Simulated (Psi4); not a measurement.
**Si2H5OF (SMILES O[SiH](F)[SiH3]): HF/STO-3G**

Aim: the energy change on altering one bond length of Si2H5OF at HF/STO-3G, from 2 runs. 

The calculation is run with Psi4 1.11.

### 1 The structure to begin with

Si2H5OF: 9 atoms, total charge 0, spin state singlet. As SMILES, `O[SiH](F)[SiH3]`. Geometry: relaxed at PBE0-D4/def2-TZVP. This is one conformer, not always the lowest.

Bond lengths: O1–Si2 1.636 Å, Si2–F3 1.603 Å, Si2–Si4 2.339 Å, O1–H5 0.959 Å, Si2–H6 1.488 Å, Si4–H7 1.487 Å, Si4–H8 1.487 Å, Si4–H9 1.486 Å. Some angles: O1–Si2–F3 110.2°, O1–Si2–Si4 106.9°, F3–Si2–Si4 109.3°, O1–Si2–H6 110.6°, F3–Si2–H6 105.0°, Si4–Si2–H6 114.9°, Si2–O1–H5 118.9°, Si2–Si4–H7 109.6°, Si2–Si4–H8 109.5°, Si2–Si4–H9 110.3°.

### 2 Energy and forces at HF/STO-3G

fh5osi2.xyz reads:

```xyz
9
FH5OSi2
O     -0.392500    -0.610800     1.768100
Si    -0.831500    -0.160600     0.257700
F     -1.775600     1.133800     0.319400
Si     1.135000     0.371100    -0.891700
H     -1.050500    -1.005600     2.343000
H     -1.664600    -1.215400    -0.380600
H      0.798700     0.860600    -2.255200
H      1.981700    -0.845200    -1.013900
H      1.887800     1.425600    -0.163800
```

job.py reads:

```python
import psi4

psi4.set_memory(2200000000)
psi4.set_num_threads(1)
psi4.set_output_file('psi4.out', False)

with open('fh5osi2.xyz') as f:
    atoms = ''.join(f.readlines()[2:])
geom = psi4.geometry('0 1\n' + atoms + 'symmetry c1\nno_reorient\nno_com')

psi4.set_options({
    'basis': 'STO-3G',
    'puream': True,
    'e_convergence': 1e-09,
    'd_convergence': 1e-08,
    'scf_type': 'pk',
})

e, wfn = psi4.gradient('scf', return_wfn=True)
psi4.oeprop(wfn, 'MULLIKEN_CHARGES', 'QUADRUPOLE', 'LOWDIN_CHARGES')
print('gradient / Eh bohr^-1')
print(e.np.round(6))
print(f'energy = {wfn.energy():.10f} Eh')
```

Started as:

```console
$ python job.py
```

psi4.out:

```text
Psi4 1.11 release

gradient() will perform analytic gradient computation.

   => Loading Basis Set <=

    Name: STO-3G
    Role: ORBITAL
    Keyword: BASIS

         ---------------------------------------------------------
                                   SCF
                              RHF Reference
                        1 Threads,   2098 MiB Core
         ---------------------------------------------------------

  ==> Geometry <==

    Molecular point group: c1
    Full point group: C1

    Geometry (in Angstrom), charge = 0, multiplicity = 1:

       Center              X                  Y                   Z               Mass
    ------------   -----------------  -----------------  -----------------  -----------------
         O           -0.392500000000    -0.610800000000     1.768100000000    15.994914619570
         SI          -0.831500000000    -0.160600000000     0.257700000000    27.976926534650
         F           -1.775600000000     1.133800000000     0.319400000000    18.998403162730
         SI           1.135000000000     0.371100000000    -0.891700000000    27.976926534650
         H           -1.050500000000    -1.005600000000     2.343000000000     1.007825032230
         H           -1.664600000000    -1.215400000000    -0.380600000000     1.007825032230
         H            0.798700000000     0.860600000000    -2.255200000000     1.007825032230
         H            1.981700000000    -0.845200000000    -1.013900000000     1.007825032230
         H            1.887800000000     1.425600000000    -0.163800000000     1.007825032230

  Running in c1 symmetry.

  Rotational constants: A =      0.20023  B =      0.08925  C =      0.06897 [cm^-1]
  Rotational constants: A =   6002.60945  B =   2675.57732  C =   2067.81652 [MHz]
  Nuclear repulsion =  227.836453995710258

  Charge       = 0
  Multiplicity = 1
  Electrons    = 50
  Nalpha       = 25
  Nbeta        = 25

  ==> Algorithm <==

  SCF Algorithm Type is PK.
  DIIS enabled.
  MOM disabled.
  Fractional occupation disabled.
  Guess Type is SAD.
  Energy threshold   = 1.00e-09
  Density threshold  = 1.00e-08
  Integral threshold = 1.00e-12

  ==> Primary Basis <==

  Basis Set: STO-3G
    Blend: STO-3G
    Number of shells: 21
    Number of basis functions: 33
    Number of Cartesian functions: 33
    Spherical Harmonics?: true
    Max angular momentum: 1

  ==> Integral Setup <==

  Using in-core PK algorithm.
   Calculation information:
      Number of atoms:                   9
      Number of AO shells:              21
      Number of primitives:             63
      Number of atomic orbitals:        33
      Number of basis functions:        33

      Integral cutoff                 1.00e-12
      Number of threads:                 1

  Performing in-core PK
  Using 315282 doubles for integral storage.
  We computed 23278 shell quartets total.
  Whereas there are 26796 unique shell quartets.

  ==> DiskJK: Disk-Based J/K Matrices <==

    J tasked:                  Yes
    K tasked:                  Yes
    wK tasked:                  No
    Memory [MiB]:             1573
    Schwarz Cutoff:          1E-12

  Minimum eigenvalue in the overlap matrix is 3.0021466235E-01.
  Reciprocal condition number of the overlap matrix is 1.5381990291E-01.
    Using symmetric orthogonalization.

  ==> Pre-Iterations <==

  SCF Guess: Superposition of Atomic Densities via on-the-fly atomic UHF (no occupation information).

   -------------------------
    Irrep   Nso     Nmo
   -------------------------
     A         33      33
   -------------------------
    Total      33      33
   -------------------------

  ==> Iterations <==

                        Total Energy        Delta E     RMS |[F,P]|

   @RHF iter SAD:  -743.00439465700163   -7.43004e+02   0.00000e+00
   @RHF iter   1:  -745.93786358716170   -2.93347e+00   9.68437e-03 ADIIS/DIIS
   @RHF iter   2:  -746.02446515251665   -8.66016e-02   2.08955e-03 ADIIS/DIIS
   @RHF iter   3:  -746.02815892923627   -3.69378e-03   5.42371e-04 ADIIS/DIIS
   @RHF iter   4:  -746.02858419885126   -4.25270e-04   9.54041e-05 DIIS
   @RHF iter   5:  -746.02859814999522   -1.39511e-05   2.55710e-05 DIIS
   @RHF iter   6:  -746.02859934831156   -1.19832e-06   3.86750e-06 DIIS
   @RHF iter   7:  -746.02859937371079   -2.53992e-08   8.19663e-07 DIIS
   @RHF iter   8:  -746.02859937485414   -1.14335e-09   1.54592e-07 DIIS
   @RHF iter   9:  -746.02859937490052   -4.63842e-11   2.74396e-08 DIIS
   @RHF iter  10:  -746.02859937490075   -2.27374e-13   4.56303e-09 DIIS
  Energy and wave function converged.

  ==> Post-Iterations <==

    Orbital Energies [Eh]
    ---------------------

    Doubly Occupied:

       1A    -68.027567     2A    -67.957078     3A    -25.812710
       4A    -20.172767     5A     -6.010739     6A     -5.945727
       7A     -4.036359     8A     -4.036202     9A     -4.034927
      10A     -3.971393    11A     -3.970311    12A     -3.970246
      13A     -1.430810    14A     -1.240434    15A     -0.710651
      16A     -0.635002    17A     -0.559827    18A     -0.486230
      19A     -0.468608    20A     -0.429515    21A     -0.422381
      22A     -0.419821    23A     -0.372288    24A     -0.353543
      25A     -0.310345

    Virtual:

      26A      0.389026    27A      0.468142    28A      0.476457
      29A      0.532176    30A      0.551373    31A      0.603047
      32A      0.617800    33A      0.757401

    Final Occupation by Irrep:
              A
    DOCC [    25 ]
    NA   [    25 ]
    NB   [    25 ]

  @RHF Final Energy:  -746.02859937490075

   => Energetics <=

    Nuclear Repulsion Energy =            227.8364539957102579
    One-Electron Energy =               -1496.1591453116411685
    Two-Electron Energy =                 522.2940919410302740
    Total Energy =                       -746.0285993749007503

Computation Completed

Properties will be evaluated at   0.000000,   0.000000,   0.000000 [a0]

Properties computed using the SCF density matrix

 Multipole Moments:

 ------------------------------------------------------------------------------------
     Multipole            Electronic (a.u.)      Nuclear  (a.u.)        Total (a.u.)
 ------------------------------------------------------------------------------------

 L = 1.  Multiply by 2.5417464519 to convert [e a0] to [Debye]
 Dipole X            :         24.2603753          -24.4120490           -0.1516737
 Dipole Y            :        -14.5408385           14.1442221           -0.3966164
 Dipole Z            :        -12.7335466           12.6099535           -0.1235932
 Magnitude           :                                                    0.4422496

 ------------------------------------------------------------------------------------

	total time  =          1 seconds =       0.02 minutes

         ------------------------------------------------------------
                                   SCF GRAD
         ------------------------------------------------------------

  ==> Geometry <==

    Molecular point group: c1
    Full point group: C1

    Geometry (in Angstrom), charge = 0, multiplicity = 1:

       Center              X                  Y                   Z               Mass
    ------------   -----------------  -----------------  -----------------  -----------------
         O           -0.392500000000    -0.610800000000     1.768100000000    15.994914619570
         SI          -0.831500000000    -0.160600000000     0.257700000000    27.976926534650
         F           -1.775600000000     1.133800000000     0.319400000000    18.998403162730
         SI           1.135000000000     0.371100000000    -0.891700000000    27.976926534650
         H           -1.050500000000    -1.005600000000     2.343000000000     1.007825032230
         H           -1.664600000000    -1.215400000000    -0.380600000000     1.007825032230
         H            0.798700000000     0.860600000000    -2.255200000000     1.007825032230
         H            1.981700000000    -0.845200000000    -1.013900000000     1.007825032230
         H            1.887800000000     1.425600000000    -0.163800000000     1.007825032230

  Nuclear repulsion =  227.836453995710258

  ==> Basis Set <==

  Basis Set: STO-3G
    Blend: STO-3G
    Number of shells: 21
    Number of basis functions: 33
    Number of Cartesian functions: 33
    Spherical Harmonics?: true
    Max angular momentum: 1

  ==> DirectJKGrad: Integral-Direct SCF Gradients <==

    Gradient:                    1
    J tasked:                  Yes
    K tasked:                  Yes
    wK tasked:                  No
    Integrals threads:           1
    Schwarz Cutoff:          1E-12

  -Total Gradient:
     Atom            X                  Y                   Z
    ------   -----------------  -----------------  -----------------
       1       -0.034506697212    -0.008382474613    -0.006943567214
       2       -0.005228955051     0.020046121074     0.043563305034
       3        0.008548812617    -0.010133622217    -0.005092288726
       4       -0.000347751653     0.003371418451     0.001360327009
       5        0.025881012381     0.008721812167    -0.006453139462
       6       -0.018374870601    -0.019216350753    -0.011788132425
       7       -0.009062652554     0.010544236422    -0.030187595665
       8        0.017384757403    -0.028293814142    -0.001746722148
       9        0.015706344671     0.023342673612     0.017287813594

	total time  =          0 seconds =       0.00 minutes

Properties will be evaluated at   0.000000,   0.000000,   0.000000 [a0]
OEProp: No title given, name of density matrix used for the following properties is 'SCF density'

 Multipole Moments:

 ------------------------------------------------------------------------------------
     Multipole            Electronic (a.u.)      Nuclear  (a.u.)        Total (a.u.)
 ------------------------------------------------------------------------------------

 L = 1.  Multiply by 2.5417464519 to convert [e a0] to [Debye]
 Dipole X            :         24.2603753          -24.4120490           -0.1516737
 Dipole Y            :        -14.5408385           14.1442221           -0.3966164
 Dipole Z            :        -12.7335466           12.6099535           -0.1235932
 Magnitude           :                                                    0.4422496

 L = 2.  Multiply by 1.3450342976 to convert [e a0^2] to [Debye ang]
 Quadrupole XX       :       -274.4550295          247.5647070          -26.8903225
 Quadrupole XY       :         15.1820690          -13.0384156            2.1436535
 Quadrupole XZ       :        118.9318453         -120.6035824           -1.6717371
 Quadrupole YY       :       -108.2412146           81.4881296          -26.7530850
 Quadrupole YZ       :         48.5343166          -49.2932037           -0.7588872
 Quadrupole ZZ       :       -203.8388755          177.7117511          -26.1271245
 Traceless XX        :        -78.9433230           78.6431778           -0.3001452
 Traceless YY        :         87.2704920          -87.4333996           -0.1629077
 Traceless ZZ        :         -8.3271690            8.7902219            0.4630529

 ------------------------------------------------------------------------------------
  Mulliken Charges: (a.u.)
   Center  Symbol    Alpha    Beta     Spin     Total
       1     O     4.25673  4.25673  0.00000 -0.51346
       2    SI     6.56875  6.56875  0.00000  0.86249
       3     F     4.67388  4.67388  0.00000 -0.34775
       4    SI     6.77136  6.77136  0.00000  0.45727
       5     H     0.41240  0.41240  0.00000  0.17521
       6     H     0.59273  0.59273  0.00000 -0.18545
       7     H     0.57594  0.57594  0.00000 -0.15187
       8     H     0.57527  0.57527  0.00000 -0.15054
       9     H     0.57295  0.57295  0.00000 -0.14590

   Total alpha = 25.00000, Total beta = 25.00000, Total charge =  0.00000

  Lowdin Charges: (a.u.)
   Center  Symbol    Alpha    Beta     Spin     Total
       1     O     4.19955  4.19955  0.00000 -0.39910
       2    SI     6.62225  6.62225  0.00000  0.75550
       3     F     4.64822  4.64822  0.00000 -0.29644
       4    SI     6.77297  6.77297  0.00000  0.45406
       5     H     0.43895  0.43895  0.00000  0.12209
       6     H     0.59338  0.59338  0.00000 -0.18676
       7     H     0.57597  0.57597  0.00000 -0.15194
       8     H     0.57537  0.57537  0.00000 -0.15075
       9     H     0.57333  0.57333  0.00000 -0.14667

  Total alpha = 25.00000, Total beta = 25.00000, Total charge =  0.00000
```

Standard output:

```text
gradient / Eh bohr^-1
[[-0.034507 -0.008382 -0.006944]
 [-0.005229  0.020046  0.043563]
 [ 0.008549 -0.010134 -0.005092]
 [-0.000348  0.003371  0.00136 ]
 [ 0.025881  0.008722 -0.006453]
 [-0.018375 -0.019216 -0.011788]
 [-0.009063  0.010544 -0.030188]
 [ 0.017385 -0.028294 -0.001747]
 [ 0.015706  0.023343  0.017288]]
energy = -746.0285993749 Eh
```

Run time: 1.3 s. Hardware: 1 thread of Intel Xeon 6975P-C (Granite Rapids), shared host; peak memory 0.18 GiB.

(Part 1 of 2 ends here.)
